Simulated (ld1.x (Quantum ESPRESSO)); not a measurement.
# An RRKJ potential for Ce, from input to tests

Aim: build the potential from the settings below, then test how well it stands in for the atom: other configurations, scattering, ghost states and the plane-wave cutoff that it needs.

The numbers are computed with ld1.x (Quantum ESPRESSO) 7.5 (PBEsol, scalar-relativistic, spin-unpolarised reference atom).

**1. Settings**

The settings as typed:

- element: cerium (Ce, Z = 58)
- type: norm-conserving RRKJ (Kleinman–Bylander form)
- frozen core: [Xe]
- valence charge: 4
- reference configuration: 4f1 5d1 6s2 6p0
- partial waves: 6p (bound, empty): rc 4.20 bohr; 5d (bound): rc 3.60 bohr; 4f (bound): rc 1.20 bohr; 6s (bound): rc 3.95 bohr
- local potential: the s channel
- core correction: Bessel-smoothed model core inside 1.05 bohr

An earlier all-electron run gives the scale for the radii.

All-electron outer shells of the reference configuration (PBEsol, scalar-relativistic, ld1.x):

```tsv
shell	level (eV)	outermost node (bohr)	outermost maximum (bohr)
5s	-40.61	0.75	1.37
5p	-23.22	0.81	1.55
4f	-5.42	–	0.71
6s	-3.77	1.82	3.72
5d	-3.07	0.92	2.18
6p	-1.33	2.15	4.84
```

**2. Generation**

Input file Ce.in:

```
 &input
   title='Ce', zed=58., rel=1, dft='PBESOL', iswitch=3,
   config='[Xe] 4f1 5d1 6s2 6p0',
   nld=4, rlderiv=4.55, eminld=-2.0, emaxld=5.0, deld=0.02
 /
 &inputp
   pseudotype=2, tm=.false., lloc=0,
   nlcc=.true., new_core_ps=.true., rcore=1.05,
   file_pseudopw='Ce.UPF', file_wfcaegen='ae.wfc', file_wfcncgen='nc.wfc', file_beta='beta', file_chi='chi'
 /
4
6P  2  1   0.00   0.00  4.20  4.20  0.0
5D  3  2   1.00   0.00  3.60  3.60  0.0
4F  4  3   1.00   0.00  1.20  1.20  0.0
6S  1  0   2.00   0.00  3.95  3.95  0.0
 &test
   configts(1)='4f1 5d1 6s2 6p0'
 /
```

On the command line:

```sh
$ ld1.x < Ce.in > Ce.out
```

What the program wrote to Ce.out (without the banner and most projector matrices):

```text
     Program LD1 v.7.5
     --------------------------- All-electron run ----------------------------

     Ce
     scalar relativistic calculation

     atomic number is 58.00
     dft =PBESOL   lsd =0 sic =0 latt =0  beta=0.20 tr2=1.0E-14
     Exchange-correlation= PBESOL
                           (   1   4  10   8   0   0   0)
     mesh =1255 r(mesh) = 100.94310 a.u. xmin = -7.00 dx = 0.01250
     1 Ry =  13.60569312 eV, c = 137.03599908

     n l     nl                  e(Ry)          e(Ha)          e(eV)
     1 0     1S 1( 2.00)     -2958.5321     -1479.2660    -40252.8793
     2 0     2S 1( 2.00)      -473.7268      -236.8634     -6445.3818
     2 1     2P 1( 6.00)      -424.3235      -212.1617     -5773.2149
     3 0     3S 1( 2.00)      -101.9939       -50.9970     -1387.6982
     3 1     3P 1( 6.00)       -86.2843       -43.1422     -1173.9581
     4 0     4S 1( 2.00)       -20.6234       -10.3117      -280.5954
     4 1     4P 1( 6.00)       -15.4944        -7.7472      -210.8116
     3 2     3D 1(10.00)       -63.9573       -31.9787      -870.1839
     5 0     5S 1( 2.00)        -2.9850        -1.4925       -40.6124
     5 1     5P 1( 6.00)        -1.7070        -0.8535       -23.2247
     4 2     4D 1(10.00)        -8.1141        -4.0570      -110.3976
     4 3     4F 1( 1.00)        -0.3986        -0.1993        -5.4230
     5 2     5D 1( 1.00)        -0.2259        -0.1129        -3.0729
     6 0     6S 1( 2.00)        -0.2771        -0.1385        -3.7700
     6 1     6P 1( 0.00)        -0.0981        -0.0490        -1.3343

     final scf error:  4.6E-15 reached in  33 iterations

     Etot =  -17714.199227 Ry,   -8857.099613 Ha, -241013.958599 eV

     Ekin =   18774.876863 Ry,    9387.438431 Ha,  255445.213020 eV
     Encl =  -42917.060085 Ry,  -21458.530043 Ha, -583916.349258 eV
     Eh   =    6839.617506 Ry,    3419.808753 Ha,   93057.736867 eV
     Exc  =    -411.633511 Ry,    -205.816755 Ha,   -5600.559228 eV

     normalization and overlap integrals

     s(1S/1S) =  1.000000  <r> =   0.0246  <r2> =    0.0008  r(max) =   0.0158
     s(2S/2S) =  1.000000  <r> =   0.1052  <r2> =    0.0131  r(max) =   0.0887
     s(2P/2P) =  1.000000  <r> =   0.0924  <r2> =    0.0104  r(max) =   0.0717
     s(3S/3S) =  1.000000  <r> =   0.2788  <r2> =    0.0888  r(max) =   0.2534
     s(3P/3P) =  1.000000  <r> =   0.2768  <r2> =    0.0888  r(max) =   0.2502
     s(4S/4S) =  1.000000  <r> =   0.6375  <r2> =    0.4584  r(max) =   0.5928
     s(4P/4P) =  1.000000  <r> =   0.6750  <r2> =    0.5180  r(max) =   0.6154
     s(3D/3D) =  1.000000  <r> =   0.2537  <r2> =    0.0758  r(max) =   0.2049
     s(5S/5S) =  1.000000  <r> =   1.5165  <r2> =    2.5839  r(max) =   1.3697
     s(5P/5P) =  1.000000  <r> =   1.7596  <r2> =    3.5105  r(max) =   1.5520
     s(4D/4D) =  1.000000  <r> =   0.7445  <r2> =    0.6428  r(max) =   0.6551
     s(4F/4F) =  1.000000  <r> =   1.1046  <r2> =    1.6254  r(max) =   0.7061
     s(5D/5D) =  1.000000  <r> =   2.9501  <r2> =   10.5232  r(max) =   2.1751
     s(6S/6S) =  1.000000  <r> =   4.3238  <r2> =   21.1457  r(max) =   3.7231
     s(6P/6P) =  1.000000  <r> =   5.8520  <r2> =   39.2808  r(max) =   4.8407

     ------------------------ End of All-electron run ------------------------

     --------------------- Generating NC pseudopotential ---------------------

      Generating local pot.: lloc=0, matching radius rcloc =   3.9500

      Computing core charge for nlcc:

       r > 1.05 : true rho core
      Core charge pseudized with two Bessel functions
      Integrated core pseudo-charge :  27.70

      Wfc   6P  rcut= 4.219  Estimated cut-off energy=        9.61 Ry
      This function has    0 nodes for 0 < r <    4.219

      Wfc   5D  rcut= 3.631  Estimated cut-off energy=       17.80 Ry
      This function has    0 nodes for 0 < r <    3.631

      Wfc   4F  rcut= 1.209  Estimated cut-off energy=      201.89 Ry
      This function has    0 nodes for 0 < r <    1.209

     ------------------- End of pseudopotential generation -------------------

     [... the all-electron block is printed once more ...]


     Computing logarithmic derivative in   4.57601
     Message from routine compute phi:
     negative determinant

      ld=  -0.174219 f2ae  0.081188 faenor  0.579151
     Computing logarithmic derivative in   4.57601
     Computing the partial wave expansion
       no projector for channel:   0
     R is outside the sphere for l=    1 j= 0.00
     R is outside the sphere for l=    2 j= 0.00
     R is outside the sphere for l=    3 j= 0.00

     ---------------------- Testing the pseudopotential ----------------------

     Ce
     scalar relativistic calculation

     atomic number is 58.00   valence charge is  4.00
     dft =PBESOL   lsd =0 sic =0 latt =0  beta=0.20 tr2=1.0E-14
     mesh =1255 r(mesh) = 100.94310 xmin = -7.00 dx = 0.01250

     n l     nl             e AE (Ry)        e PS (Ry)    De AE-PS (Ry)
     4 3     4F   1( 1.00)       -0.39859       -0.39859        0.00000
     3 2     5D   1( 1.00)       -0.22586       -0.22586        0.00000
     1 0     6S   1( 2.00)       -0.27709       -0.27709        0.00000
     2 1     6P   1( 0.00)       -0.09807       -0.09807        0.00000

     eps = 2.1E-16  iter =  3

     Etot =  -17714.199227 Ry,   -8857.099613 Ha, -241013.958599 eV
     Etotps =   -67.986837 Ry,     -33.993419 Ha,    -925.008042 eV

     Ekin =      21.817047 Ry,      10.908523 Ha,     296.836045 eV
     Encl =      -5.510421 Ry,      -2.755210 Ha,     -74.973097 eV
     Ehrt =       4.719059 Ry,       2.359529 Ha,      64.206062 eV
     Ecxc =     -66.065572 Ry,     -33.032786 Ha,    -898.867900 eV
     (Ecc =     -62.288288 Ry,     -31.144144 Ha,    -847.475331 eV)
     Epseu=     -22.946949 Ry,     -11.473475 Ha,    -312.209152 eV

     ---------------------- End of pseudopotential test ----------------------
```

Wall time 2.1 s (1 thread of Neoverse-V1, shared host). (Generation and the later configuration tests together.)

Partial waves on a coarse radial grid (AE all-electron, PS pseudo):

```csv
r (bohr),4f AE,4f PS,6s AE,6s PS
0.210,0.2575,0.0489,-0.1118,0.0116
0.420,0.7382,0.4696,0.1332,0.0241
0.630,0.9392,1.0124,0.0992,0.0382
0.840,0.9269,1.0426,-0.1044,0.0550
1.050,0.8303,0.8418,-0.2382,0.0755
1.260,0.7148,0.7148,-0.2570,0.1010
1.470,0.6042,0.6042,-0.1913,0.1324
1.680,0.5056,0.5056,-0.0808,0.1707
1.890,0.4211,0.4211,0.0441,0.2161
2.100,0.3500,0.3500,0.1644,0.2677
2.310,0.2910,0.2910,0.2703,0.3236
2.520,0.2423,0.2423,0.3578,0.3801
2.730,0.2023,0.2023,0.4265,0.4332
2.940,0.1696,0.1696,0.4779,0.4786
3.150,0.1427,0.1427,0.5139,0.5134
3.360,0.1205,0.1205,0.5368,0.5365
3.570,0.1022,0.1022,0.5484,0.5484
3.780,0.0869,0.0869,0.5508,0.5508
3.990,0.0741,0.0741,0.5454,0.5454
4.200,0.0633,0.0633,0.5339,0.5339
4.410,0.0542,0.0542,0.5175,0.5175
4.620,0.0464,0.0464,0.4974,0.4974
4.830,0.0399,0.0399,0.4746,0.4746
5.040,0.0343,0.0343,0.4499,0.4499
5.250,0.0295,0.0295,0.4240,0.4240
5.460,0.0253,0.0253,0.3975,0.3975
```

(Continued in part 2 of 2.)
